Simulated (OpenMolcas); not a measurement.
**C10H8O (1-naphthol), step by step**

We compute a single-point energy (singlet C10H8O, HF/ANO-RCC-MB), then the energy (singlet C10H8O, CASSCF(6,6)/ANO-RCC-VDZ), then a single-point energy (singlet C10H8O, CASPT2(6,6)/ANO-RCC-VDZ), then a single-point energy (triplet C10H8O, CASPT2(6,6)/ANO-RCC-VDZ) of C10H8O. 

The results are computed with OpenMolcas 26.06.

## Step 1: The molecule

C10H8O: 19 atoms, total charge 0, spin state singlet. As SMILES, `Oc1cccc2ccccc12`. Geometry: relaxed at GFN2-xTB. This is one conformer, not always the lowest.

Some bond lengths: O1–C2 1.360 Å, C2–C3 1.375 Å, C3–C4 1.397 Å, C4–C5 1.367 Å, C5–C6 1.409 Å, C6–C7 1.411 Å, C7–C8 1.365 Å, C8–C9 1.402 Å, C9–C10 1.367 Å, C2–C11 1.423 Å, C6–C11 1.422 Å, C10–C11 1.412 Å, O1–H12 0.964 Å, C3–H13 1.078 Å, C4–H14 1.080 Å, C5–H15 1.080 Å. Some angles: O1–C2–C3 117.5°, O1–C2–C11 122.2°, C3–C2–C11 120.3°, C2–C3–C4 120.8°, C3–C4–C5 120.5°, C4–C5–C6 120.4°, C5–C6–C7 121.4°, C5–C6–C11 119.8°, C7–C6–C11 118.9°, C6–C7–C8 121.2°.

## Step 2: A single-point energy at HF/ANO-RCC-MB (DKH2) (run 1)

step1.inp reads:

```
* C10H8O Hartree-Fock
>>> EXPORT MOLCAS_PRINT=2

&GATEWAY
  COORD
  19
  bohr
  O      5.45679205     0.33860113     0.00304246
  C      3.09607059     0.24934936    -1.00879250
  C      2.89487145     0.38482383    -3.59643227
  C      0.53235475     0.30632460    -4.77307025
  C     -1.62584477     0.09329578    -3.36949506
  C     -1.49832605    -0.05126827    -0.71433537
  C     -3.70229473    -0.27253630     0.77112164
  C     -3.57080759    -0.41373664     3.34411604
  C     -1.21630332    -0.33962158     4.55682889
  C      0.95671165    -0.12559120     3.17649733
  C      0.89100587     0.02509556     0.51287167
  H      5.36761588     0.23557326     1.81957949
  H      4.60295710     0.55370865    -4.69528912
  H      0.43681019     0.41679799    -6.80830528
  H     -3.45655475     0.03254108    -4.26942044
  H     -5.50904298    -0.32873676    -0.17859802
  H     -5.27014381    -0.58027820     4.46170007
  H     -1.12943261    -0.45039732     6.59274422
  H      2.74354218    -0.07400168     4.17521759
  BASIS
  ANO-RCC-MB
  GROUP
  NoSym

&SEWARD

&SCF
  PRORBITALS
  0
```

Started as:

```sh
$ export MOLCAS_MEM=1860
$ pymolcas step1.inp > step1.log
```

What it wrote:

```text
--- Start Module: gateway ---
[...]
--- Stop Module: gateway /rc=_RC_ALL_IS_WELL_ ---
--- Start Module: seward ---
[...]
      Basis functions           63
--- Stop Module: seward /rc=_RC_ALL_IS_WELL_ ---
[...]
--- Start Module: scf ---
[...]
       Convergence after  11 Iterations
[...]
::    Total SCF energy                               -457.8910621852
[...]
      Total spin, S                                     0.0000000000
[...]
      Total electronic charge=   76.000000
      Total            charge=   -0.000000
[...]
      Dipole Moment (debye):
      Origin of the operator (angstrom)=    0.1695    0.0128   -0.0443
                   X= -1.3130E+00               Y= -1.4633E-01               Z=  1.2649E+00           Total=  1.8291E+00
      Quadrupole Moment (debye*angstrom):
[...]
--- Stop Module: scf /rc=_RC_ALL_IS_WELL_ ---
[...]
```

Wall time 23 s (1 thread of Arm Neoverse V1, shared host); peak memory 0.41 GiB.

## Step 3: The energy at CASSCF(6,6)/ANO-RCC-VDZ (DKH2, RICD fitting) (run 2)

step2.input reads:

```
* C10H8O CASSCF
&GATEWAY
Coord
19
bohr
O      5.45679205     0.33860113     0.00304246
C      3.09607059     0.24934936    -1.00879250
C      2.89487145     0.38482383    -3.59643227
C      0.53235475     0.30632460    -4.77307025
C     -1.62584477     0.09329578    -3.36949506
C     -1.49832605    -0.05126827    -0.71433537
C     -3.70229473    -0.27253630     0.77112164
C     -3.57080759    -0.41373664     3.34411604
C     -1.21630332    -0.33962158     4.55682889
C      0.95671165    -0.12559120     3.17649733
C      0.89100587     0.02509556     0.51287167
H      5.36761588     0.23557326     1.81957949
H      4.60295710     0.55370865    -4.69528912
H      0.43681019     0.41679799    -6.80830528
H     -3.45655475     0.03254108    -4.26942044
H     -5.50904298    -0.32873676    -0.17859802
H     -5.27014381    -0.58027820     4.46170007
H     -1.12943261    -0.45039732     6.59274422
H      2.74354218    -0.07400168     4.17521759
Basis
ANO-RCC-MB
Group
NoSym
&SEWARD
&RASSCF
FileOrb
$CurrDir/step1.ScfOrb
Spin
1
Nactel
6 0 0
Inactive
35
Ras2
6
OrbListing
Nothing
>>> COPY $Project.RunFile RUNFIL1
>>> COPY $Project.RasOrb INPORB
&GATEWAY
Coord
19
bohr
O      5.45679205     0.33860113     0.00304246
C      3.09607059     0.24934936    -1.00879250
C      2.89487145     0.38482383    -3.59643227
C      0.53235475     0.30632460    -4.77307025
C     -1.62584477     0.09329578    -3.36949506
C     -1.49832605    -0.05126827    -0.71433537
C     -3.70229473    -0.27253630     0.77112164
C     -3.57080759    -0.41373664     3.34411604
C     -1.21630332    -0.33962158     4.55682889
C      0.95671165    -0.12559120     3.17649733
C      0.89100587     0.02509556     0.51287167
H      5.36761588     0.23557326     1.81957949
H      4.60295710     0.55370865    -4.69528912
H      0.43681019     0.41679799    -6.80830528
H     -3.45655475     0.03254108    -4.26942044
H     -5.50904298    -0.32873676    -0.17859802
H     -5.27014381    -0.58027820     4.46170007
H     -1.12943261    -0.45039732     6.59274422
H      2.74354218    -0.07400168     4.17521759
Basis
ANO-RCC-VDZ
Group
NoSym
RICD
&SEWARD
>>> COPY $Project.RunFile RUNFIL2
&EXPBAS
&RASSCF
FileOrb
$Project.ExpOrb
Spin
1
Nactel
6 0 0
Inactive
35
Ras2
6
OrbListing
Nothing
OrbAppear
Compact
```

Started as:

```sh
$ export MOLCAS_MEM=1860
$ pymolcas step2.input > step2.log
```

What it wrote:

```text
--- Start Module: gateway ---
[...]
--- Stop Module: gateway /rc=_RC_ALL_IS_WELL_ ---
[...]
      Basis functions           63
[...]
      Number of active orbitals                  6
[...]
      Spin quantum number                      0.0
[...]
      Active orbitals                            6
[...]
      Number of CSFs                           175
[...]
      Number of root(s) required                 1
[...]
      Convergence after 35 iterations
[...]
      printout of CI-coefficients larger than  0.05 for root  1
      energy=    -457.960702
      conf/sym  111111     Coeff  Weight
             1  222000  -0.94352 0.89022
            11  220200   0.13873 0.01924
            16  220002   0.06742 0.00455
            18  2udud0  -0.08309 0.00690
            26  u2du0d  -0.16382 0.02684
            31  202020   0.10594 0.01122
[...]
      Natural orbitals and occupation numbers for root  1
      sym 1:   1.933274   1.940047   1.899233   0.102783   0.059243   0.065421
      ************************************************************************************************************************
      *                                                    Final results                                                     *
[...]
::    RASSCF root number  1 Total energy:   -457.96070218
[...]
      Basis functions          115
[...]
--- Start Module: expbas ---
[...]
--- Stop Module: expbas /rc=_RC_ALL_IS_WELL_ ---
--- Start Module: rasscf ---
[...]
      Convergence after 13 iterations
[...]
      Natural orbitals and occupation numbers for root  1
      sym 1:   1.940240   1.947150   1.912585   0.090446   0.051825   0.057755
      ************************************************************************************************************************
      *                                                    Final results                                                     *
[...]
::    RASSCF root number  1 Total energy:   -458.39371428
[...]
      Total electronic charge=   76.000000
      Total            charge=   -0.000000
[...]
      Dipole Moment (debye):
      Origin of the operator (angstrom)=    0.1695    0.0128   -0.0443
                   X= -1.9001E+00               Y= -1.8233E-01               Z=  1.2682E+00           Total=  2.2917E+00
      Quadrupole Moment (debye*angstrom):
[...]
--- Stop Module: rasscf /rc=_RC_ALL_IS_WELL_ ---
[...]
```

It took 38 s on 1 thread of Arm Neoverse V1, shared host; peak memory 0.41 GiB.

Run 3 isn't shown in full; the table further down has it.

## Step 4: The triplet: the energy at CASPT2(6,6)/ANO-RCC-VDZ (DKH2, RICD fitting, ipea shift 0.25 Eh, pt2 variant SS) (run 4)

step4.inp reads:

```
* C10H8O CASPT2
>>> EXPORT MOLCAS_PRINT=2
&gateway
coord
19
angstrom
O        2.887610       0.179180       0.001610
C        1.638370       0.131950      -0.533830
C        1.531900       0.203640      -1.903150
C        0.281710       0.162100      -2.525800
C       -0.860360       0.049370      -1.783060
C       -0.792880      -0.027130      -0.378010
C       -1.959170      -0.144220       0.408060
C       -1.889590      -0.218940       1.769630
C       -0.643640      -0.179720       2.411370
C        0.506270      -0.066460       1.680930
C        0.471500       0.013280       0.271400
H        2.840420       0.124660       0.962880
H        2.435780       0.293010      -2.484640
H        0.231150       0.220560      -3.602800
H       -1.829130       0.017220      -2.259280
H       -2.915260      -0.173960      -0.094510
H       -2.788840      -0.307070       2.361030
H       -0.597670      -0.238340       3.488730
H        1.451820      -0.039160       2.209430
basis = ANO-RCC-VDZ
group = NoSym
ricd
&seward
&rasscf
fileorb = $CurrDir/step2.RasOrb
spin = 3
nactel = 6 0 0
inactive = 35
ras2 = 6
orblisting = Nothing
orbappear = Compact
&caspt2
imaginary = 0.2
```

Started as:

```sh
$ export MOLCAS_MEM=1860
$ pymolcas step4.inp > step4.log
```

What it wrote:

```text
--- Start Module: gateway ---
[...]
--- Stop Module: gateway /rc=_RC_ALL_IS_WELL_ ---
[...]
      Basis functions          115
[...]
--- Start Module: rasscf ---
[...]
      Number of active orbitals                  6
[...]
      Spin quantum number                      1.0
[...]
      Active orbitals                            6
[...]
      Number of CSFs                           189
[...]
      Number of root(s) required                 1
[...]
      Convergence after 27 iterations
[...]
      printout of CI-coefficients larger than  0.05 for root  1
      energy=    -458.268201
      conf/sym  111111     Coeff  Weight
             1  22uu00  -0.92035 0.84704
             5  2u20u0   0.08316 0.00692
             9  u2200u   0.25736 0.06624
            14  2udu0u  -0.07779 0.00605
            16  u2duu0  -0.08930 0.00797
            32  2uud0u   0.06371 0.00406
[...]
      Natural orbitals and occupation numbers for root  1
      sym 1:   1.869641   1.936170   1.063353   0.936919   0.062364   0.131554
      ************************************************************************************************************************
      *                                                    Final results                                                     *
[...]
::    RASSCF root number  1 Total energy:   -458.26820091
[...]
      Total electronic charge=   76.000000
      Total            charge=   -0.000000
[...]
      Dipole Moment (debye):
      Origin of the operator (angstrom)=    0.1695    0.0128   -0.0443
                   X= -1.6859E+00               Y= -1.5016E-01               Z=  9.4343E-01           Total=  1.9378E+00
      Quadrupole Moment (debye*angstrom):
[...]
--- Stop Module: rasscf /rc=_RC_ALL_IS_WELL_ ---
[...]
--- Start Module: caspt2 ---
[...]
      E2 (Variational):          -0.9278757183
      Total energy:            -459.1960766332
[...]
      Reference weight:           0.73033
[...]
::    CASPT2 Root  1     Total energy:   -459.19607663
[...]
--- Stop Module: caspt2 /rc=_RC_ALL_IS_WELL_ ---
[...]
```

Run time: 22 s. Hardware: 1 thread of Arm Neoverse V1, shared host; peak memory 0.084 GiB.

## Step 5: Overview of the runs

| run | level | integral approximation | active rule | partner | energy (Eh) | dipole moment (D) of the reference | wall time |
| --- | --- | --- | --- | --- | --- | --- | --- |
| 1 | HF/ANO-RCC-MB (DKH2) | none | – | base | -457.891062 | 1.83 | 23 s |
| 2 | CASSCF(6,6)/ANO-RCC-VDZ (DKH2, RICD fitting) | RICD | frontier window | base | -458.393714 | 2.29 | 38 s |
| 3 | CASPT2(6,6)/ANO-RCC-VDZ (DKH2, RICD fitting, ipea shift 0.25 Eh, pt2 variant SS) | RICD | frontier window | base | -459.320213 | 2.29 | 13 s |
| 4 | CASPT2(6,6)/ANO-RCC-VDZ (DKH2, RICD fitting, ipea shift 0.25 Eh, pt2 variant SS) | RICD | frontier window | triplet | -459.196077 | 1.94 | 22 s |

## Step 6: Summary of results

```
                                        quantity          value
                           triplet: total energy  -459.19608 Eh
         triplet: dipole moment (CASSCF density)         1.94 D
vertical energy of the triplet above the singlet       3.378 eV
```

At this shape the triplet lies 3.38 eV (326 kJ/mol) above the singlet. In run 1 the basis is minimal, so the values are rough. All runs together took 96 s, the longest 38 s.
